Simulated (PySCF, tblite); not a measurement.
**C4H9BOSi: geometry, infrared bands and NMR shifts**

Wanted: the infrared bands and NMR shifts of C4H9BOSi (`B[Si@@](C)(O)C#CC`), by calculation.

Computed with tblite 0.8.0 and PySCF 2.14.0, with density-fitted response routines of our own, on a single molecule in the gas phase. Atoms are numbered from 0 throughout.

## (1) The starting structure

16 atoms, charge 0, multiplicity 1; geometry from: force field or distance geometry start.

Bonds of the start (Å): B0–Si1 1.94, Si1–C2 1.88, Si1–O3 1.70, Si1–C4 1.83, C4–C5 1.20, C5–C6 1.48, B0–H7 1.21, B0–H8 1.18, C2–H9 1.10, C2–H10 1.11, C2–H11 1.11, O3–H12 1.00, C6–H13 1.11, C6–H14 1.10, C6–H15 1.09.

## (2) Optimising the geometry with GFN2-xTB

What the job is given:

```
{"job": {"kind": "relax", "xc": "GFN2-xTB", "basis": "xTB"}, "charge": 0, "multiplicity": 1}
B     -1.469600     2.027600     0.265700
Si    -1.037900     0.269600    -0.440400
C     -1.930200    -1.101100     0.480200
O     -1.355700     0.307200    -2.105800
C      0.742000    -0.013900    -0.109200
C      1.911200    -0.193200     0.097600
C      3.345200    -0.420300     0.367100
H     -2.551300     2.482600    -0.012200
H     -0.628800     2.843200     0.392600
H     -2.866200    -0.767100     0.957000
H     -1.241400    -1.522100     1.248200
H     -2.128900    -1.945500    -0.212000
H     -1.855000    -0.539000    -2.316400
H      3.687800    -1.411800    -0.000300
H      3.478200    -0.409900     1.463400
H      3.893100     0.402500    -0.087100
```

On the command line:

```bash
> OMP_NUM_THREADS=1 python probes_run.py task.json out
```

The driver reads the jobs from task.json and runs them one after another.

Output:

```text
step      E/eV     max force
  0    -547.15014    2.467
  1    -547.35686    1.606
  2    -547.38966    3.772
  3    -547.49547    0.918
  4    -547.54500    0.825
  5    -547.58740    0.562
  6    -547.59861    0.333
  7    -547.60921    0.333
  8    -547.61586    0.325
  9    -547.62160    0.172
 10    -547.62543    0.161
 11    -547.62898    0.227
 12    -547.63170    0.212
 13    -547.63359    0.137
 14    -547.63497    0.122
 15    -547.63657    0.143
 16    -547.63918    0.213
 17    -547.64318    0.208
 18    -547.64723    0.186
 19    -547.65087    0.143
 20    -547.65306    0.279
 21    -547.65530    0.190
 22    -547.65713    0.130
 23    -547.66001    0.169
 24    -547.66071    0.121
 25    -547.66239    0.090
 26    -547.66365    0.101
 27    -547.66545    0.127
 28    -547.66723    0.214
 29    -547.66827    0.166
 30    -547.67010    0.116
 31    -547.67170    0.129
 32    -547.67341    0.137
 33    -547.67452    0.098
 34    -547.67531    0.063
 35    -547.67586    0.072
 36    -547.67661    0.105
 37    -547.67767    0.131
 38    -547.67883    0.108
 39    -547.67963    0.063
 40    -547.68007    0.053
 41    -547.68039    0.042
 42    -547.68073    0.050
 43    -547.68113    0.045
 44    -547.68154    0.057
 45    -547.68197    0.065
 46    -547.68251    0.069
 47    -547.68326    0.080
 48    -547.68409    0.168
 49    -547.68480    0.071
 50    -547.68537    0.050
 51    -547.68566    0.055
 52    -547.68592    0.058
 53    -547.68683    0.093
 54    -547.68848    0.150
 55    -547.69110    0.187
 56    -547.69385    0.148
 57    -547.69611    0.075
 58    -547.69655    0.075
 59    -547.69707    0.069
 60    -547.69755    0.058
 61    -547.69895    0.091
 62    -547.69959    0.077
 63    -547.70026    0.062
 64    -547.70043    0.081
 65    -547.70080    0.044
 66    -547.70107    0.037
 67    -547.70171    0.052
 68    -547.70200    0.037
 69    -547.70223    0.036
 70    -547.70242    0.044
 71    -547.70275    0.063
 72    -547.70321    0.076
 73    -547.70371    0.070
 74    -547.70421    0.056
 75    -547.70470    0.047
 76    -547.70512    0.067
 77    -547.70556    0.049
 78    -547.70608    0.068
 79    -547.70666    0.076
 80    -547.70717    0.067
 81    -547.70759    0.040
 82    -547.70785    0.038
 83    -547.70812    0.055
 84    -547.70827    0.061
 85    -547.70844    0.047
 86    -547.70855    0.039
 87    -547.70866    0.026
 88    -547.70881    0.032
 89    -547.70910    0.042
 90    -547.70957    0.054
 91    -547.71021    0.050
 92    -547.71074    0.047
 93    -547.71098    0.112
 94    -547.71147    0.076
 95    -547.71187    0.057
 96    -547.71235    0.036
 97    -547.71247    0.026
 98    -547.71265    0.033
 99    -547.71280    0.037
100    -547.71299    0.042
101    -547.71318    0.036
102    -547.71332    0.024
103    -547.71340    0.024
104    -547.71345    0.029
105    -547.71352    0.024
106    -547.71363    0.028
107    -547.71373    0.049
108    -547.71378    0.047
109    -547.71385    0.025
110    -547.71397    0.038
111    -547.71405    0.039
112    -547.71411    0.018
113    -547.71414    0.015
114    -547.71417    0.018
115    -547.71421    0.028
116    -547.71427    0.025
117    -547.71433    0.017
118    -547.71438    0.020
119    -547.71446    0.031
120    -547.71458    0.042
121    -547.71478    0.045
122    -547.71500    0.044
123    -547.71517    0.041
124    -547.71530    0.044
125    -547.71543    0.034
126    -547.71556    0.023
127    -547.71565    0.021
128    -547.71572    0.023
129    -547.71576    0.021
130    -547.71581    0.021
131    -547.71588    0.025
132    -547.71594    0.019
133    -547.71598    0.019
134    -547.71601    0.014
135    -547.71604    0.017
136    -547.71609    0.026
137    -547.71616    0.036
138    -547.71626    0.037
139    -547.71638    0.030
140    -547.71653    0.045
141    -547.71624    0.109
142    -547.71691    0.055
143    -547.71713    0.044
144    -547.71779    0.044
145    -547.71785    0.020
146    -547.71792    0.018
147    -547.71804    0.017
148    -547.71807    0.016
149    -547.71809    0.014
150    -547.71811    0.014
151    -547.71816    0.021
152    -547.71822    0.022
153    -547.71829    0.022
154    -547.71835    0.016
155    -547.71840    0.014
156    -547.71846    0.012
157    -547.71850    0.022
158    -547.71855    0.018
159    -547.71857    0.011
160    -547.71859    0.012
161    -547.71860    0.011
162    -547.71861    0.008
```

The steps of the relaxation: (not every step is listed)

```csv
step,energy from step 0 (eV),largest force (eV/Å)
0,0.0000,2.4670
1,-0.2067,1.6062
2,-0.2395,3.7723
3,-0.3453,0.9181
4,-0.3949,0.8248
5,-0.4373,0.5620
6,-0.4485,0.3335
7,-0.4591,0.3325
8,-0.4657,0.3246
22,-0.5070,0.1298
36,-0.5265,0.1050
50,-0.5352,0.0498
64,-0.5503,0.0806
78,-0.5559,0.0680
92,-0.5606,0.0471
106,-0.5635,0.0276
120,-0.5644,0.0424
134,-0.5659,0.0139
148,-0.5679,0.0164
157,-0.5684,0.0222
158,-0.5684,0.0180
159,-0.5684,0.0107
160,-0.5684,0.0122
161,-0.5685,0.0112
162,-0.5685,0.0082
```

Close pairs (by a distance rule), those that changed most:

```csv
bond,before (Å),after (Å),change (Å)
O3–H12,1.005,0.954,-0.051
Si1–O3,1.696,1.648,-0.048
Si1–C2,1.877,1.922,+0.045
B0–H7,1.206,1.168,-0.038
Si1–C4,1.833,1.869,+0.036
C2–H10,1.114,1.085,-0.029
C5–C6,1.477,1.448,-0.029
C2–H11,1.110,1.087,-0.023
```

The next job starts from the end point, and lists it.

## (3) Vibrational analysis with GFN2-xTB

What the job is given:

```
{"job": {"kind": "ir", "xc": "GFN2-xTB", "basis": "xTB"}, "charge": 0, "multiplicity": 1}
B     -1.592865     2.152374     0.193292
Si    -1.069291     0.354060    -0.359658
C     -1.939836    -1.070183     0.593724
O     -1.415335     0.207565    -1.964487
C      0.748110    -0.014015    -0.129272
C      1.925484    -0.222093     0.023555
C      3.338490    -0.483287     0.201755
H     -2.176482     2.880304    -0.509912
H     -1.332129     2.544718     1.263644
H     -3.016327    -1.044860     0.442485
H     -1.757710    -0.998441     1.661129
H     -1.586100    -2.045368     0.269694
H     -1.243445    -0.600373    -2.441009
H      3.596904    -1.452953    -0.224273
H      3.586614    -0.487233     1.263188
H      3.926319     0.288728    -0.295267
```

Output:

```text
mode    cm-1     km/mol
  1      15.9      0.00
  2      62.3      0.03
  3      77.4      0.40
  4      81.4      0.40
  5     106.8      0.02
  6     144.2      1.26
  7     179.8      1.16
  8     199.6      2.38
  9     241.3      8.55
 10     261.7     31.29
 11     302.0     99.67
 12     329.3     14.93
 13     339.9     30.89
 14     500.3     39.87
 15     653.9     36.50
 16     659.7     33.49
 17     703.1     43.13
 18     731.8     23.04
 19     785.6    129.47
 20     797.6     36.70
 21     825.2    298.40
 22     868.4    159.30
 23    1016.9      6.10
 24    1017.9      5.21
 25    1088.7      4.83
 26    1190.1     29.40
 27    1371.8      2.01
 28    1384.1      0.71
 29    1455.5      5.33
 30    1455.6      5.35
 31    1497.1      0.25
 32    1501.4      0.01
 33    2319.7    190.87
 34    2655.1     67.79
 35    2686.4    123.33
 36    2997.4     23.43
 37    2998.7     24.39
 38    3006.2     32.81
 39    3024.4     43.37
 40    3031.3     35.46
 41    3052.7     28.36
 42    3664.3      4.25
```

The strongest bands and the atoms that carry them (share of the mass-weighted mode):

```csv
cm⁻¹,km/mol,atoms
302,99.7,"H12 59 %, O3 17 %, C5 15 %"
786,129.5,"H12 52 %, H11 17 %"
825,298.4,"H11 21 %, H9 20 %, Si1 18 %, O3 13 %"
868,159.3,"Si1 34 %, O3 21 %, H12 20 %, H10 10 %"
2320,190.9,"C5 53 %, C4 46 %"
2655,67.8,"H8 59 %, H7 36 %"
2686,123.3,"H7 56 %, H8 33 %, B0 11 %"
3024,43.4,H9 90 %
```

## (4) Shielding tensors: PBE0/pcSseg-1

Settings changed since step 3:

```diff
@@ -1,2 +1,2 @@
-{"job": {"kind": "ir", "xc": "GFN2-xTB", "basis": "xTB"}, "charge": 0, "multiplicity": 1}
+{"job": {"kind": "nmr", "xc": "PBE0", "basis": "pcSseg-1"}, "charge": 0, "multiplicity": 1}
 B     -1.592865     2.152374     0.193292
```

Level: GIAO PBE0/pcSseg-1 NMR shielding, non-relativistic, gas phase.

Output:

```text
coarse grid: 13720 points
cycle   1  E = -546.7124447333  dE =  6.103e-01  |g| = 8.100e-01  |ddm| = 3.836e+00
cycle   2  E = -546.5971089939  dE =  1.153e-01  |g| = 1.129e+00  |ddm| = 1.937e+00
cycle   3  E = -546.8399463380  dE = -2.428e-01  |g| = 1.546e-01  |ddm| = 1.304e+00
cycle   4  E = -546.8448961927  dE = -4.950e-03  |g| = 5.449e-02  |ddm| = 1.706e-01
cycle   5  E = -546.8453577601  dE = -4.616e-04  |g| = 3.465e-02  |ddm| = 5.926e-02
cycle   6  E = -546.8456449068  dE = -2.871e-04  |g| = 5.151e-03  |ddm| = 2.940e-02
cycle   7  E = -546.8456516689  dE = -6.762e-06  |g| = 1.143e-03  |ddm| = 6.666e-03
final grid: 127528 points
cycle   8  E = -546.8966855989  dE = -2.903e-05  |g| = 8.885e-03  |ddm| = 4.291e-02
cycle   9  E = -546.8966732037  dE =  1.240e-05  |g| = 1.201e-02  |ddm| = 1.701e-02
cycle  10  E = -546.8967032069  dE = -3.000e-05  |g| = 1.347e-03  |ddm| = 1.006e-02
cycle  11  E = -546.8967035709  dE = -3.640e-07  |g| = 2.168e-04  |ddm| = 1.240e-03
cycle  12  E = -546.8967035758  dE = -4.908e-09  |g| = 1.638e-04  |ddm| = 2.899e-04
cycle  13  E = -546.8967035820  dE = -6.166e-09  |g| = 5.173e-05  |ddm| = 1.448e-04
cycle  14  E = -546.8967035827  dE = -6.817e-10  |g| = 8.386e-06  |ddm| = 5.191e-05
converged SCF energy = -546.8967035827

GIAO shielding tensors (ppm)
atom      isotropic    diamagn.    paramagn.     s11        s22        s33       span
  0 B      -15.417     199.782    -215.200   -127.474    -62.220    143.442    270.916
  1 Si     373.352     881.152    -507.800    295.468    379.786    444.802    149.334
  2 C      182.534     255.571     -73.038    169.140    185.680    192.782     23.642
  3 O      297.508     387.542     -90.033    282.163    291.907    318.455     36.292
  4 C       98.605     262.998    -164.393      6.123     17.773    271.920    265.797
  5 C       74.674     275.342    -200.668    -18.714    -10.077    252.815    271.529
  6 C      180.914     252.062     -71.148    172.600    173.309    196.834     24.234
  7 H       21.347      29.908      -8.561      8.593     27.071     28.378     19.785
  8 H       21.613      30.852      -9.240      8.281     27.462     29.095     20.814
  9 H       31.540      29.549       1.991     27.412     28.749     38.460     11.048
 10 H       31.629      32.345      -0.715     27.334     29.034     38.519     11.185
 11 H       31.239      32.635      -1.397     27.985     29.353     36.379      8.394
 12 H       30.438      32.328      -1.890     22.914     26.204     42.196     19.283
 13 H       29.662      28.634       1.027     24.642     28.099     36.243     11.601
 14 H       29.664      28.974       0.691     24.671     28.023     36.299     11.628
 15 H       29.667      27.954       1.713     24.688     27.896     36.418     11.730
```

It took 21 s on 1 thread of Arm Neoverse V2, shared host; peak memory 0.77 GiB.

The references, computed at this level on geometries of the same kind, shield at (ppm): ¹H TMS 31.72, ¹³C TMS 186.9, ²⁹Si TMS 349.2, ¹⁷O H2O 336.1, ¹¹B BF3·OEt2 100.1. Their shielding less the atom's gives the shift. The references are single molecules in the gas phase, so shifts against H2O, NH3, PH3, H3PO4 or CFCl3 are not on the usual liquid scales and can be off by tens of ppm. Atoms listed in one row are averaged.

```csv
atoms,environment,σ (ppm),δ (ppm),δ scaled to CDCl3
C5,alkyne carbon,74.7,112.3,107.6
C4,alkyne carbon,98.6,88.3,84.3
C6,propargylic methyl carbon,180.9,6.0,4.0
C2,methyl carbon bonded to Si,182.5,4.4,2.4
"H7, H8",hydrogen on a boron bonded to Si,21.48,10.24,–
"H13, H14, H15",hydrogen on a propargylic methyl carbon,29.66,2.05,2.04
H12,hydrogen on an oxygen bonded to Si,30.44,1.28,–
"H9, H10, H11",hydrogen on a methyl carbon bonded to Si,31.47,0.25,0.34
B0,"boron bonded to Si, 2 H",-15.4,115.5,–
Si1,"silicon bonded to 2 C, B, O",373.4,-24.2,–
O3,"oxygen bonded to Si, H",297.5,38.6,–
```

The scaled column applies a straight-line fit of computed shieldings to shifts measured in CDCl3 (root-mean-square error 0.16 ppm for H, 1.9 ppm for C).

The run also stored atomic charges by several schemes (e):

```csv
atoms,Mulliken,IAO,Hirshfeld,ESP fit
B0,-0.20,-0.21,0.10,0.27
Si1,0.99,1.15,0.39,0.97
C2,-0.65,-0.73,-0.22,-0.85
O3,-0.56,-0.79,-0.32,-0.84
C4,-0.43,-0.39,-0.19,-0.68
C5,-0.19,-0.01,-0.04,0.33
C6,-0.16,-0.44,-0.09,-0.59
```

Mayer bond orders: B0–Si1 0.95, Si1–C2 0.92, Si1–O3 1.05, Si1–C4 0.90, C4–C5 2.60, C5–C6 1.17.

## (5) Summary of results

```
                                                              quantity                        value
                             strongest single infrared mode (GFN2-xTB)         825 cm⁻¹, 298 km/mol
                                          zero-point energy (GFN2-xTB)                73.3 kcal/mol
                                ¹³C shifts against TMS (PBE0/pcSseg-1)    112.3, 88.3, 6.0, 4.4 ppm
¹H shifts against TMS (PBE0/pcSseg-1, means over atoms taken as alike)  10.24, 2.05, 1.28, 0.25 ppm
                           ¹¹B shifts against BF3·OEt2 (PBE0/pcSseg-1)                    115.5 ppm
                               ²⁹Si shifts against TMS (PBE0/pcSseg-1)                    -24.2 ppm
                                ¹⁷O shifts against H2O (PBE0/pcSseg-1)                     38.6 ppm
```

Over 162 steps the energy fell by 0.568 eV; of the close pairs, O3–H12 changed most, 1.005 to 0.954 Å. No mode is imaginary among the 42: a minimum at this level. The strongest single mode, at 825 cm⁻¹, is spread over several atoms, H11, H9, Si1, O3 among them. Unscaled tight-binding wavenumbers are off by several per cent, some by more. Its intensities can rank the bands wrongly.
